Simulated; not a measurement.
**C2H5AlGe: energies of removing a hydrogen**

Aim: energies of removing a hydrogen, for C2H5AlGe, run from a script. SMILES: [GeH3][Al]1[CH]=[CH]1.

Program: an electronic-structure code through its Python package. Level of theory: PBE0/cc-pVDZ. These are calculated values, not measurements.

**1. Starting point**

Bond lengths: Ge1–Al2 2.391 Å, Al2–C3 1.811 Å, Al2–C4 1.852 Å, C3–C4 1.538 Å, Ge1–H5 1.544 Å, Ge1–H6 1.591 Å, Ge1–H7 1.571 Å, C3–H8 1.034 Å, C4–H9 1.025 Å. Angles (14 of 15 angles, heavy atoms first): Ge1–Al2–C3 156.7°, Ge1–Al2–C4 153.2°, C3–Al2–C4 49.6°, Al2–C3–C4 66.5°, Al2–C4–C3 63.8°, Al2–Ge1–H5 112.7°, Al2–Ge1–H6 111.1°, Al2–Ge1–H7 110.0°, Al2–C3–H8 148.7°, C4–C3–H8 144.5°, Al2–C4–H9 150.6°, C3–C4–H9 145.6°, H5–Ge1–H6 109.4°, H5–Ge1–H7 107.6°.

No structure file is read: the coordinates are typed or built in the script.

**2. The script**

File run_bde.py:

```python
"""X-H bond energies and deprotonation of C2H5AlGe without relaxation."""

import dft as az


def energy_of(molecule, charge=0, unpaired=0):
    calc = (
        molecule.calculation()
        .basis(gaussian="cc-pVDZ")
        .functional("PBE0")
    )
    if charge:
        calc = calc.charge(charge)
    if unpaired:
        calc = calc.spin("collinear", total=unpaired)
    return calc.run(threads=1, backend="cpu").report["free_energy_ev"]

def without(molecule, index):
    rest = az.Crystal.molecule()
    for i, site in enumerate(molecule.cartesian_sites):
        if i != index:
            rest = rest.atom(site.symbol, site.position_ang)
    return rest

geometry = (
    az.Crystal.molecule()
    .atom("Ge", [-0.3428, 1.4851, -1.2988])
    .atom("Al", [0.0474, -0.341, 0.195])
    .atom("C", [-0.3488, -1.5495, 1.4847])
    .atom("C", [1.1389, -1.5366, 1.094])
    .atom("H", [0.5783, 1.4506, -2.5372])
    .atom("H", [-0.1753, 2.881, -0.5548])
    .atom("H", [-1.8285, 1.4534, -1.8097])
    .atom("H", [-1.0443, -1.9489, 2.1366])
    .atom("H", [2.0637, -1.9404, 1.2731])
)

whole = energy_of(geometry, 0)
hydrogen = energy_of(az.Crystal.molecule().atom("H", (0, 0, 0)), 0, 1)
print(f"E(molecule) = {whole:.5f} eV, E(H) = {hydrogen:.5f} eV")
for index in [6, 8]:
    radical = energy_of(without(geometry, index), 0, 1)
    print(f"H{index}: homolysis {(radical + hydrogen - whole):.3f} eV")
    anion = energy_of(without(geometry, index), -1)
    print(f"H{index}: loss of a proton {(anion - whole):.3f} eV")
```

**3. The input behind the calls**

The engine receives this input (first run):

```yaml
crystal:
  periodic: [false, false, false]
  atoms:
    - { symbol: Ge, position_ang: [-0.3428, 1.4851, -1.2988] }
    - { symbol: Al, position_ang: [0.0474, -0.341, 0.195] }
    - { symbol: C, position_ang: [-0.3488, -1.5495, 1.4847] }
    - { symbol: C, position_ang: [1.1389, -1.5366, 1.094] }
    - { symbol: H, position_ang: [0.5783, 1.4506, -2.5372] }
    - { symbol: H, position_ang: [-0.1753, 2.881, -0.5548] }
    - { symbol: H, position_ang: [-1.8285, 1.4534, -1.8097] }
    - { symbol: H, position_ang: [-1.0443, -1.9489, 2.1366] }
    - { symbol: H, position_ang: [2.0637, -1.9404, 1.2731] }
basis:
  gaussian:
    orbitals: cc-pVDZ
hamiltonian:
  xc: pbe0
```

**4. The run**

Started as:

```
> python run_bde.py
```

The log of the run:

```text
E(molecule) = -65253.54632 eV, E(H) = -13.61358 eV
H6: homolysis 3.501 eV
H6: loss of a proton 15.871 eV
H8: homolysis 4.090 eV
H8: loss of a proton 16.995 eV
```

Wall time 27 s (1 thread of Arm Neoverse V2, shared host); peak memory 0.33 GiB.

**5. What changed from run to run**

The engine's inputs for some of the other runs:

Run 2, against run 1:

```diff
@@ -4,9 +4 @@
-    - { symbol: Ge, position_ang: [-0.3428, 1.4851, -1.2988] }
-    - { symbol: Al, position_ang: [0.0474, -0.341, 0.195] }
-    - { symbol: C, position_ang: [-0.3488, -1.5495, 1.4847] }
-    - { symbol: C, position_ang: [1.1389, -1.5366, 1.094] }
-    - { symbol: H, position_ang: [0.5783, 1.4506, -2.5372] }
-    - { symbol: H, position_ang: [-0.1753, 2.881, -0.5548] }
-    - { symbol: H, position_ang: [-1.8285, 1.4534, -1.8097] }
-    - { symbol: H, position_ang: [-1.0443, -1.9489, 2.1366] }
-    - { symbol: H, position_ang: [2.0637, -1.9404, 1.2731] }
+    - { symbol: H, position_ang: [0.0, 0.0, 0.0] }
@@ -17,0 +10,3 @@
+magnetization:
+  spin_polarized: true
+  initial_magnetization: 1.0
```

Run 3, against run 1:

```diff
@@ -10 +9,0 @@
-    - { symbol: H, position_ang: [-1.8285, 1.4534, -1.8097] }
@@ -17,0 +17,3 @@
+magnetization:
+  spin_polarized: true
+  initial_magnetization: 1.0
```

Run 5, against run 1:

```diff
@@ -12 +11,0 @@
-    - { symbol: H, position_ang: [2.0637, -1.9404, 1.2731] }
@@ -17,0 +17,3 @@
+magnetization:
+  spin_polarized: true
+  initial_magnetization: 1.0
```

**6. What the script built**

Run 6 starts from these 8 atoms:

```xyz
8

Ge   -0.343    1.485   -1.299
Al    0.047   -0.341    0.195
C    -0.349   -1.550    1.485
C     1.139   -1.537    1.094
H     0.578    1.451   -2.537
H    -0.175    2.881   -0.555
H    -1.829    1.453   -1.810
H    -1.044   -1.949    2.137
```

Lines on the test bed's own set-up are left out of the output.

**7. The engine's runs**

From the records of these 6 runs:

| run | system | unpaired or total moment | energy (eV) | <S²> | SCF cycles | CPU time (s) |
| --- | --- | --- | --- | --- | --- | --- |
| 1 | C2H5AlGe | not set | -65253.5463 | 0.00 | 16 | 4 |
| 2 | H | 1 | -13.6136 | 0.75 | 6 | 0.03 |
| 3 | C2H4AlGe | 1 | -65236.4314 | 0.75 | 27 | 7.9 |
| 4 | C2H4AlGe, charge -1 | not set | -65237.6758 | 0.00 | 17 | 3.8 |
| 5 | C2H4AlGe | 1 | -65235.8423 | 0.76 | 24 | 7 |
| 6 | C2H4AlGe, charge -1 | not set | -65236.5513 | 0.00 | 19 | 3.9 |

Totals carry meaning only in balanced differences at one level of theory.

**8. What came out**

| quantity | value |
| --- | --- |
| weakest bond to hydrogen among those tried (homolysis) | H6 (counted from 0), 3.501 eV |
| easiest loss of a proton among those tried | H6, 15.871 eV |
| runs compared | 6 |

What this shows: The fragments aren't relaxed and zero-point energy is left out, so these aren't bond dissociation enthalpies. Losing a bare proton in the gas phase costs far more than homolysis, as charges must be parted. All 6 runs converged (6 to 27 cycles). Reading the output:
- The geometry is a force-field or estimated start, not a minimum of this method, and the basis set is short of its limit. All parts are taken at fixed geometry, without zero-point energy.
- Anions want diffuse functions, which this basis lacks.
